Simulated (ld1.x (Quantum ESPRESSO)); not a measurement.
**Tl: related potentials compared**

Aim: generate and test one potential in full, then change a few of its settings and see what happens to hardness, ghosts and transferability.

The numbers are computed with ld1.x (Quantum ESPRESSO) 7.5 (LDA (PZ), scalar-relativistic, spin-unpolarised reference atom).

6 further runs of the same task are left out: 3 that didn't finish, 3 set aside as unsound or not needed.

## Step 1: The design

The settings as typed:

```
element                 : thallium (Tl, Z = 81)
type                    : ultrasoft
frozen core             : [Xe] 4f14
valence charge          : 13
reference configuration : 5d10 6s2 6p1
partial waves           : 6s (bound): rcut 1.95, rcutus 2.50 bohr; 6s channel at -0.3 Ry: rcut 1.95, rcutus 2.50 bohr; 6p (bound): rcut 2.00, rcutus 2.45 bohr; 6p channel at -0.1 Ry: rcut 2.00, rcutus 2.45 bohr; 5d (bound): rcut 1.20, rcutus 1.60 bohr; 5d channel at -0.8 Ry: rcut 1.20, rcutus 1.60 bohr; 5f channel at 0.25 Ry: rcut 1.55, rcutus 2.00 bohr; 5f channel at 2.1 Ry: rcut 1.55, rcutus 2.00 bohr
local potential         : all-electron potential smoothed inside 1.75 bohr (lloc = -2)
core correction         : a·sin(br)/r model core inside 1.00 bohr
augmentation charge     : built from norm-conserving waves at rcut, not smoothed further
```

The outer shells as boxes (Hund's rule for the drawing; the calculation is spin-unpolarised):

```
[Xe] core
4f [↑↓][↑↓][↑↓][↑↓][↑↓][↑↓][↑↓]
5d [↑↓][↑↓][↑↓][↑↓][↑↓]
6s [↑↓]
6p [↑ ][  ][  ]
```

The nodes and maxima of the atom's own shells, from an earlier all-electron run, set the scale for the radii.

All-electron outer shells of the reference configuration (LDA (PZ), scalar-relativistic, ld1.x):

```tsv
shell	level (eV)	outermost node (bohr)	outermost maximum (bohr)
4f	-114.41	–	0.36
5p	-76.26	0.50	0.90
5d	-15.62	0.53	1.11
6s	-9.83	1.04	2.08
6p	-2.58	1.23	2.91
```

## Step 2: The first potential

Contents of Tl.in:

```
 &input
   title='Tl', zed=81., rel=1, dft='PZ', iswitch=3,
   config='[Xe] 4f14 5d10 5f-2 6s2 6p1',
   nld=4, rlderiv=2.70, eminld=-3.0, emaxld=5.0, deld=0.02
 /
 &inputp
   pseudotype=3, tm=.true., lloc=-2, rcloc=1.75,
   nlcc=.true., rcore=1.00,
   file_pseudopw='Tl.UPF', file_wfcaegen='ae.wfc', file_wfcncgen='nc.wfc', file_beta='beta', file_chi='chi', file_wfcusgen='us.wfc'
 /
8
6S  1  0   2.00   0.00  1.95  2.50  0.0
6S  1  0   0.00  -0.30  1.95  2.50  0.0
6P  2  1   1.00   0.00  2.00  2.45  0.0
6P  2  1   0.00  -0.10  2.00  2.45  0.0
5D  3  2  10.00   0.00  1.20  1.60  0.0
5D  3  2   0.00  -0.80  1.20  1.60  0.0
5F  4  3  -2.00   0.25  1.55  2.00  0.0
5F  4  3  -2.00   2.10  1.55  2.00  0.0
 &test
   configts(1)='5d10 6s2 6p1'
 /
```

The run is started by

```console
$ ld1.x < Tl.in > Tl.out
```

What the program wrote to Tl.out (without the banner and most projector matrices):

```text
     Program LD1 v.7.5
     --------------------------- All-electron run ----------------------------

     Tl
     scalar relativistic calculation

     atomic number is 81.00
     dft =PZ   lsd =0 sic =0 latt =0  beta=0.20 tr2=1.0E-14
     Exchange-correlation= PZ
                           (   1   1   0   0   0   0   0)
     mesh =1281 r(mesh) = 100.03807 a.u. xmin = -7.00 dx = 0.01250
     1 Ry =  13.60569312 eV, c = 137.03599908

     n l     nl                  e(Ry)          e(Ha)          e(eV)
     1 0     1S 1( 2.00)     -6289.3485     -3144.6743    -85570.9463
     2 0     2S 1( 2.00)     -1119.8997      -559.9499    -15237.0120
     2 1     2P 1( 6.00)      -963.4373      -481.7187    -13108.2324
     3 0     3S 1( 2.00)      -267.2846      -133.6423     -3636.5922
     3 1     3P 1( 6.00)      -222.2673      -111.1336     -3024.1004
     4 0     4S 1( 2.00)       -59.6014       -29.8007      -810.9177
     4 1     4P 1( 6.00)       -44.8436       -22.4218      -610.1276
     3 2     3D 1(10.00)      -175.5924       -87.7962     -2389.0561
     5 0     5S 1( 2.00)        -9.6503        -4.8251      -131.2983
     5 1     5P 1( 6.00)        -5.6047        -2.8024       -76.2563
     4 2     4D 1(10.00)       -27.5548       -13.7774      -374.9028
     4 3     4F 1(14.00)        -8.4090        -4.2045      -114.4105
     5 2     5D 1(10.00)        -1.1480        -0.5740       -15.6188
     6 0     6S 1( 2.00)        -0.7227        -0.3614        -9.8332
     6 1     6P 1( 1.00)        -0.1897        -0.0948        -2.5808

     final scf error:  5.7E-15 reached in  29 iterations

     Etot =  -40469.956488 Ry,  -20234.978244 Ha, -550621.808681 eV

     Ekin =   45586.962068 Ry,   22793.481034 Ha,  620242.216306 eV
     Encl = -100962.062992 Ry,  -50481.031496 Ha,-1373658.846130 eV
     Eh   =   15639.915205 Ry,    7819.957602 Ha,  212791.886748 eV
     Exc  =    -734.770769 Ry,    -367.385385 Ha,   -9997.065605 eV

     normalization and overlap integrals

     s(1S/1S) =  1.000000  <r> =   0.0163  <r2> =    0.0004  r(max) =   0.0100
     s(2S/2S) =  1.000000  <r> =   0.0688  <r2> =    0.0056  r(max) =   0.0582
     s(2P/2P) =  1.000000  <r> =   0.0624  <r2> =    0.0048  r(max) =   0.0482
     s(3S/3S) =  1.000000  <r> =   0.1777  <r2> =    0.0361  r(max) =   0.1642
     s(3P/3P) =  1.000000  <r> =   0.1794  <r2> =    0.0373  r(max) =   0.1642
     s(4S/4S) =  1.000000  <r> =   0.3919  <r2> =    0.1733  r(max) =   0.3699
     s(4P/4P) =  1.000000  <r> =   0.4179  <r2> =    0.1984  r(max) =   0.3889
     s(3D/3D) =  1.000000  <r> =   0.1625  <r2> =    0.0309  r(max) =   0.1327
     s(5S/5S) =  1.000000  <r> =   0.8759  <r2> =    0.8603  r(max) =   0.8030
     s(5P/5P) =  1.000000  <r> =   1.0067  <r2> =    1.1452  r(max) =   0.8986
     s(4D/4D) =  1.000000  <r> =   0.4400  <r2> =    0.2236  r(max) =   0.3938
     s(4F/4F) =  1.000000  <r> =   0.4677  <r2> =    0.2629  r(max) =   0.3563
     s(5D/5D) =  1.000000  <r> =   1.3924  <r2> =    2.2846  r(max) =   1.1113
     s(6S/6S) =  1.000000  <r> =   2.4716  <r2> =    6.9778  r(max) =   2.0762
     s(6P/6P) =  1.000000  <r> =   3.7715  <r2> =   16.7920  r(max) =   2.9097

     ------------------------ End of All-electron run ------------------------

     --------------------- Generating US pseudopotential ---------------------

      Generating local potential from pseudized AE potential:
      Matching radius rcloc =   1.7500
      Enforcing V''(0)=0 (lloc=-2)

      Local pseudo, rcloc= 1.743 Estimated cut-off energy=    10.72 Ry

      Computing core charge for nlcc:

       r > 1.01 : true rho core
       r < 1.01 : rho core = a sin(br)/r    a=  21.29  b=   2.51

      Integrated core pseudo-charge :  12.68

      Wfc   6S  rcut= 1.926  Using Troullier-Martins method
      Wfc-us  6S rcutus= 2.473  Estimated cut-off energy=     7.75 Ry

      Wfc   6S  rcut= 1.926  Using Troullier-Martins method
      Wfc-us  6S rcutus= 2.473  Estimated cut-off energy=     8.63 Ry

      Wfc   6P  rcut= 2.025  Using Troullier-Martins method
      Wfc-us  6P rcutus= 2.473  Estimated cut-off energy=    11.87 Ry

      Wfc   6P  rcut= 2.025  Using Troullier-Martins method
      Wfc-us  6P rcutus= 2.473  Estimated cut-off energy=    11.98 Ry

      Wfc   5D  rcut= 1.198  Using Troullier-Martins method
      Wfc-us  5D rcutus= 1.617  Estimated cut-off energy=    44.53 Ry

      Wfc   5D  rcut= 1.198  Using Troullier-Martins method
      Wfc-us  5D rcutus= 1.617  Estimated cut-off energy=    45.86 Ry

      Wfc   5F  rcut= 1.538  Using Troullier-Martins method
      Wfc-us  5F rcutus= 2.025  Estimated cut-off energy=    34.67 Ry

      Wfc   5F  rcut= 1.538  Using Troullier-Martins method
      Wfc-us  5F rcutus= 2.025  Estimated cut-off energy=    37.03 Ry

     ------------------- End of pseudopotential generation -------------------

     [... the all-electron block is printed once more ...]


     Computing logarithmic derivative in   2.71644
     Computing logarithmic derivative in   2.71644
     Computing the partial wave expansion
     R is outside the sphere for l=    0 j= 0.00
     R is outside the sphere for l=    0 j= 0.00
     R is outside the sphere for l=    1 j= 0.00
     R is outside the sphere for l=    1 j= 0.00
     R is outside the sphere for l=    2 j= 0.00
     R is outside the sphere for l=    2 j= 0.00
     R is outside the sphere for l=    3 j= 0.00
     R is outside the sphere for l=    3 j= 0.00

     ---------------------- Testing the pseudopotential ----------------------

     Tl
     scalar relativistic calculation

     atomic number is 81.00   valence charge is 13.00
     dft =PZ   lsd =0 sic =0 latt =0  beta=0.20 tr2=1.0E-14
     mesh =1281 r(mesh) = 100.03807 xmin = -7.00 dx = 0.01250

     n l     nl             e AE (Ry)        e PS (Ry)    De AE-PS (Ry)
     3 2     5D   1(10.00)       -1.14796       -1.14796        0.00001
     1 0     6S   1( 2.00)       -0.72273       -0.72273        0.00000
     2 1     6P   1( 1.00)       -0.18968       -0.18968        0.00000

     eps = 1.0E-15  iter =  4

     Etot =  -40469.956488 Ry,  -20234.978244 Ha, -550621.808681 eV
     Etotps =  -125.037132 Ry,     -62.518566 Ha,   -1701.216849 eV

     Ekin =      58.190350 Ry,      29.095175 Ha,     791.720047 eV
     Encl =    -215.254638 Ry,    -107.627319 Ha,   -2928.688541 eV
     Ehrt =      91.134956 Ry,      45.567478 Ha,    1239.954249 eV
     Ecxc =     -41.685557 Ry,     -20.842779 Ha,    -567.160901 eV
     (Ecc =     -23.079295 Ry,     -11.539647 Ha,    -314.009800 eV)
     Epseu=     -17.422244 Ry,      -8.711122 Ha,    -237.041703 eV

     ---------------------- End of pseudopotential test ----------------------
```

It took 3.9 s on 1 thread, shared host. This counts the later configuration tests of the new file too.

Partial waves on a coarse radial grid (AE all-electron, PS pseudo):

```tsv
r (bohr)	6s AE	6s PS
0.125	-0.1596	0.0851
0.250	0.1632	0.1690
0.375	0.1595	0.2503
0.500	-0.1268	0.3278
0.625	-0.3222	0.4005
0.750	-0.3424	0.4676
0.875	-0.2349	0.5281
1.000	-0.0652	0.5816
1.125	0.1181	0.6276
1.250	0.2871	0.6660
1.375	0.4292	0.6967
1.500	0.5405	0.7199
1.625	0.6222	0.7357
1.750	0.6776	0.7446
1.875	0.7108	0.7469
2.000	0.7260	0.7429
2.125	0.7268	0.7332
2.250	0.7165	0.7181
2.375	0.6978	0.6980
2.500	0.6731	0.6731
2.625	0.6440	0.6440
2.750	0.6122	0.6122
2.875	0.5787	0.5787
3.000	0.5444	0.5444
3.125	0.5101	0.5101
3.250	0.4763	0.4763
```

## Step 3: Configuration tests

Contents of Tl.test.in:

```
 &input
   title='Tl', zed=81., rel=1, dft='PZ', iswitch=2,
   config='[Xe] 4f14 5d10 5f-2 6s2 6p1'
 /
 &test
   file_pseudo='Tl.UPF', nconf=10,
   configts(1)='5d10 6s2 6p1',
   configts(2)='5d10 6s2 6p0',
   configts(3)='5d10 6s1 6p0',
   configts(4)='5d10 6s0 6p0',
   configts(5)='5d9 6s0 6p0',
   configts(6)='5d10 6s0 6p3',
   configts(7)='5d9 6s2 6p1',
   configts(8)='5d10 6s2 6p0.5',
   configts(9)='5d10 6s2 6p1', lsdts(9)=1,
   configts(10)='5d10 6s1 6p0', lsdts(10)=1
 /
```

The run is started by

```console
$ ld1.x < Tl.test.in > Tl.test.out
```

Tl.test.out, the pseudopotential blocks:

```text
     ---------------------- Testing the pseudopotential ----------------------

     Tl
     scalar relativistic calculation

     atomic number is 81.00   valence charge is 13.00
     dft =PZ   lsd =0 sic =0 latt =0  beta=0.20 tr2=1.0E-14
     mesh =1281 r(mesh) = 100.03807 xmin = -7.00 dx = 0.01250

     n l     nl             e AE (Ry)        e PS (Ry)    De AE-PS (Ry)
     3 2     5D   1(10.00)       -1.14796       -1.14796        0.00001
     1 0     6S   1( 2.00)       -0.72273       -0.72273        0.00000
     2 1     6P   1( 1.00)       -0.18968       -0.18968        0.00000

     eps = 1.0E-15  iter =  4

     Etot =  -40469.956488 Ry,  -20234.978244 Ha, -550621.808681 eV
     Etotps =  -125.037132 Ry,     -62.518566 Ha,   -1701.216849 eV

     Ekin =      58.190350 Ry,      29.095175 Ha,     791.720047 eV
     Encl =    -215.254638 Ry,    -107.627319 Ha,   -2928.688541 eV
     Ehrt =      91.134956 Ry,      45.567478 Ha,    1239.954249 eV
     Ecxc =     -41.685557 Ry,     -20.842779 Ha,    -567.160901 eV
     (Ecc =     -23.079295 Ry,     -11.539647 Ha,    -314.009800 eV)
     Epseu=     -17.422244 Ry,      -8.711122 Ha,    -237.041703 eV

     ---------------------- End of pseudopotential test ----------------------

     ---------------------- Testing the pseudopotential ----------------------

     Tl
     [...]
     n l     nl             e AE (Ry)        e PS (Ry)    De AE-PS (Ry)
     3 2     5D   1(10.00)       -1.68877       -1.68764       -0.00113
     1 0     6S   1( 2.00)       -1.22681       -1.22709        0.00028
     2 1     6P   1( 0.00)       -0.62067       -0.62089        0.00022

     eps = 2.2E-15  iter = 13

     Etot =  -40469.558909 Ry,  -20234.779455 Ha, -550616.399341 eV
     Etotps =  -124.639286 Ry,     -62.319643 Ha,   -1695.803877 eV
     dEtot_ae =       0.397579 Ry
     dEtot_ps =       0.397846 Ry,   Delta E=      -0.000267 Ry

     [...]
     ---------------------- End of pseudopotential test ----------------------

     ---------------------- Testing the pseudopotential ----------------------

     Tl
     [...]
     n l     nl             e AE (Ry)        e PS (Ry)    De AE-PS (Ry)
     3 2     5D   1(10.00)       -2.45598       -2.45289       -0.00310
     1 0     6S   1( 1.00)       -1.89802       -1.89958        0.00155
     2 1     6P   1( 0.00)       -1.19954       -1.20063        0.00108

     eps = 9.6E-15  iter =  8

     Etot =  -40468.000788 Ry,  -20234.000394 Ha, -550595.200018 eV
     Etotps =  -123.079743 Ry,     -61.539872 Ha,   -1674.585216 eV
     dEtot_ae =       1.955701 Ry
     dEtot_ps =       1.957389 Ry,   Delta E=      -0.001688 Ry

     [...]
     ---------------------- End of pseudopotential test ----------------------

     ---------------------- Testing the pseudopotential ----------------------

     Tl
     [...]
     n l     nl             e AE (Ry)        e PS (Ry)    De AE-PS (Ry)
     3 2     5D   1(10.00)       -3.27778       -3.27233       -0.00545  !
     1 0     6S   1( 0.00)       -2.60658       -2.61024        0.00366
     2 1     6P   1( 0.00)       -1.81872       -1.82165        0.00293

     eps = 4.0E-18  iter =  7

     Etot =  -40465.751672 Ry,  -20232.875836 Ha, -550564.599239 eV
     Etotps =  -120.827317 Ry,     -60.413659 Ha,   -1643.939398 eV
     dEtot_ae =       4.204816 Ry
     dEtot_ps =       4.209815 Ry,   Delta E=      -0.004999 Ry

     [...]
     ---------------------- End of pseudopotential test ----------------------

     ---------------------- Testing the pseudopotential ----------------------

     Tl
     [...]
     n l     nl             e AE (Ry)        e PS (Ry)    De AE-PS (Ry)
     3 2     5D   1( 9.00)       -4.38951       -4.39554        0.00604  !
     1 0     6S   1( 0.00)       -3.48006       -3.48207        0.00201
     2 1     6P   1( 0.00)       -2.58037       -2.57989       -0.00048

     eps = 4.5E-16  iter =  7

     Etot =  -40461.925171 Ry,  -20230.962586 Ha, -550512.537043 eV
     Etotps =  -116.999996 Ry,     -58.499998 Ha,   -1591.866036 eV
     dEtot_ae =       8.031317 Ry
     dEtot_ps =       8.037137 Ry,   Delta E=      -0.005819 Ry

     [...]
     ---------------------- End of pseudopotential test ----------------------

     ---------------------- Testing the pseudopotential ----------------------

     Tl
     [...]
     n l     nl             e AE (Ry)        e PS (Ry)    De AE-PS (Ry)
     3 2     5D   1(10.00)       -1.40193       -1.40140       -0.00053
     1 0     6S   1( 0.00)       -0.89501       -0.89579        0.00077
     2 1     6P   1( 3.00)       -0.29869       -0.29877        0.00008

     eps = 9.4E-15  iter =  9

     Etot =  -40468.824868 Ry,  -20234.412434 Ha, -550606.412201 eV
     Etotps =  -123.904594 Ry,     -61.952297 Ha,   -1685.807878 eV
     dEtot_ae =       1.131620 Ry
     dEtot_ps =       1.132538 Ry,   Delta E=      -0.000918 Ry

     [...]
     ---------------------- End of pseudopotential test ----------------------

     ---------------------- Testing the pseudopotential ----------------------

     Tl
     [...]
     n l     nl             e AE (Ry)        e PS (Ry)    De AE-PS (Ry)
     3 2     5D   1( 9.00)       -2.02303       -2.03328        0.01025  !
     1 0     6S   1( 2.00)       -1.40358       -1.40253       -0.00105
     2 1     6P   1( 1.00)       -0.73760       -0.73604       -0.00156

     eps = 6.7E-15  iter = 11

     Etot =  -40468.383632 Ry,  -20234.191816 Ha, -550600.408877 eV
     Etotps =  -123.459128 Ry,     -61.729564 Ha,   -1679.747012 eV
     dEtot_ae =       1.572857 Ry
     dEtot_ps =       1.578004 Ry,   Delta E=      -0.005147 Ry

     [...]
     ---------------------- End of pseudopotential test ----------------------

     ---------------------- Testing the pseudopotential ----------------------

     Tl
     [...]
     n l     nl             e AE (Ry)        e PS (Ry)    De AE-PS (Ry)
     3 2     5D   1(10.00)       -1.40204       -1.40158       -0.00046
     1 0     6S   1( 2.00)       -0.96179       -0.96187        0.00008
     2 1     6P   1( 0.50)       -0.39407       -0.39413        0.00006

     eps = 3.3E-15  iter =  9

     Etot =  -40469.811774 Ry,  -20234.905887 Ha, -550619.839743 eV
     Etotps =  -124.892333 Ry,     -62.446166 Ha,   -1699.246754 eV
     dEtot_ae =       0.144714 Ry
     dEtot_ps =       0.144799 Ry,   Delta E=      -0.000085 Ry

     [...]
     ---------------------- End of pseudopotential test ----------------------

     ---------------------- Testing the pseudopotential ----------------------

     Tl
     [...]
     n l     nl             e AE (Ry)        e PS (Ry)    De AE-PS (Ry)
     3 2     5D   1( 5.00)       -1.14808       -1.14827        0.00019
     1 0     6S   1( 1.00)       -0.73318       -0.73324        0.00006
     2 1     6P   1( 1.00)       -0.20315       -0.20315        0.00000
     3 2     5D   2( 5.00)       -1.14205       -1.14186       -0.00019
     1 0     6S   2( 1.00)       -0.70598       -0.70592       -0.00006
     2 1     6P   2( 0.00)       -0.16867       -0.16867       -0.00000

     eps = 3.7E-17  iter =  9

     Etot =  -40469.964843 Ry,  -20234.982421 Ha, -550621.922347 eV
     Etotps =  -125.045490 Ry,     -62.522745 Ha,   -1701.330569 eV
     dEtot_ae =      -0.008354 Ry
     dEtot_ps =      -0.008358 Ry,   Delta E=       0.000004 Ry

     [...]
     ---------------------- End of pseudopotential test ----------------------

     ---------------------- Testing the pseudopotential ----------------------

     Tl
     [...]
     n l     nl             e AE (Ry)        e PS (Ry)    De AE-PS (Ry)
     3 2     5D   1( 5.00)       -2.46545       -2.46327       -0.00218
     1 0     6S   1( 1.00)       -1.92264       -1.92429        0.00165
     2 1     6P   1( 0.00)       -1.22214       -1.22334        0.00120
     3 2     5D   2( 5.00)       -2.44343       -2.43946       -0.00397
     1 0     6S   2( 0.00)       -1.86766       -1.86916        0.00150
     2 1     6P   2( 0.00)       -1.17038       -1.17140        0.00103

     eps = 3.5E-15  iter =  9

     Etot =  -40468.014360 Ry,  -20234.007180 Ha, -550595.384683 eV
     Etotps =  -123.093366 Ry,     -61.546683 Ha,   -1674.770558 eV
     dEtot_ae =       1.942128 Ry
     dEtot_ps =       1.943767 Ry,   Delta E=      -0.001639 Ry

     [...]
     ---------------------- End of pseudopotential test ----------------------
```

Excitation and ionisation energies from 5d10 6s2 6p1, with the error of the potential. Spin-polarised rows fill open shells by Hund's rule and count from the unpolarised reference. The frozen-core shift comes from a second all-electron run, not shown, with the core orbitals held at their reference shape; it is that run's ΔE less the relaxed one.

| valence configuration | charge | ΔE all-electron (eV) | error AE − PS (meV) | frozen-core shift (meV) |
| --- | --- | --- | --- | --- |
| 5d10 6s2 6p0 | +1 | 5.409 | -3.6 | +2.5 |
| 5d10 6s1 6p0 | +2 | 26.609 | -23 | +11 |
| 5d10 6s0 6p0 | +3 | 57.209 | -68 | +28 |
| 5d9 6s0 6p0 | +4 | 109.272 | -79 | +168 |
| 5d10 6s0 6p3 | 0 | 15.396 | -12 | +3.9 |
| 5d9 6s2 6p1 | +1 | 21.400 | -70 | +47 |
| 5d10 6s2 6p0.5 | +0.5 | 1.969 | -1.2 | +0.9 |
| 5d10 6s2 6p1 (spin-polarised) | 0 | -0.114 | +0.1 | 0.0 |
| 5d10 6s1 6p0 (spin-polarised) | +2 | 26.424 | -22 | +11 |

## Step 4: Logarithmic derivatives

Taken from the files of the generation run. The phase is arctan(r·u′/u) with u = r·R, unwrapped, with energies in Ry. A pole is an energy at which the radial function vanishes at the test radius. The pseudo phase is shifted by a multiple of π to meet the all-electron one at the reference energy. Levels narrower than the energy grid can be missing from the poles. The last column is the largest difference on the grid between −1 and +1 Ry.

| channel | radius (bohr) | reference (Ry) | poles AE | poles PS | window around the reference with phases within 0.05 rad (Ry) | largest difference near zero (rad) |
| --- | --- | --- | --- | --- | --- | --- |
| s | 2.72 | -0.72 | 0.56 | 0.56, 2.91 | below 2.6 | 0.000 |
| p | 2.72 | -0.19 | 2.16 | 2.11, 4.36 | below 3.2 | 0.001 |
| d | 2.72 | -1.15 | -0.99, 4.83 | -0.99, 4.87 | the whole range | 0.001 |
| f | 2.72 | 0.25 | 3.08 | 3.08 | the whole range | 0.000 |

Phases (rad) along the scan:

```tsv
E (Ry)	p AE	p PS	f AE	f PS
-3.00	1.332	1.331	1.385	1.385
-2.52	1.303	1.302	1.372	1.372
-2.04	1.262	1.262	1.357	1.357
-1.56	1.199	1.198	1.338	1.338
-1.08	1.085	1.085	1.313	1.313
-0.60	0.827	0.827	1.278	1.278
-0.12	0.056	0.056	1.225	1.225
0.36	-0.940	-0.941	1.135	1.135
0.84	-1.300	-1.301	0.944	0.944
1.32	-1.446	-1.448	0.353	0.353
1.80	-1.528	-1.531	-0.851	-0.851
2.28	-1.583	-1.591	-1.325	-1.325
2.76	-1.628	-1.646	-1.500	-1.500
3.24	-1.671	-1.723	-1.601	-1.600
3.72	-1.717	-2.126	-1.683	-1.682
4.20	-1.774	-4.651	-1.778	-1.775
4.68	-1.860	-4.781	-1.937	-1.925
```

## Step 5: Plane-wave convergence, by spherical Bessel functions

A separate test, outside the generator: the pseudo-atom's Hamiltonian at the reference potential is diagonalised in spherical Bessel functions j_l(qr) that vanish at 20 bohr, with q² up to the cutoff.

All-electron valence levels (Ry): 6s -0.7227, 6p -0.1897, 5d -1.1480. The lowest levels of each channel (Ry) by cutoff; the last column sums, over occupied levels, occupation times the distance from the level at 400 Ry. A positive value at high cutoff is not a bound level.

```tsv
cutoff (Ry)	s #1	p #1	d #1	f #1	Σ f·Δε (mRy)
8	-0.7226	-0.1896	-0.1022	0.1010	10458.0
15	-0.7227	-0.1897	-0.5688	0.1010	5791.9
25	-0.7227	-0.1897	-0.9902	0.1010	1578.1
45	-0.7227	-0.1897	-1.1470	0.1010	10.2
50	-0.7227	-0.1897	-1.1471	0.1010	8.9
60	-0.7227	-0.1897	-1.1476	0.1010	3.6
70	-0.7227	-0.1897	-1.1479	0.1010	1.0
90	-0.7227	-0.1897	-1.1479	0.1010	0.6
400	-0.7227	-0.1897	-1.1480	0.1010	0.0
```

The sum stays within 10 mRy from 50 Ry and within 1 mRy from 70 Ry. The sum leaves out empty levels, which can need more. Ghost test: no level below the all-electron spectrum of its channel (s, p, d, f tested).

(Continued in part 2 of 2.)
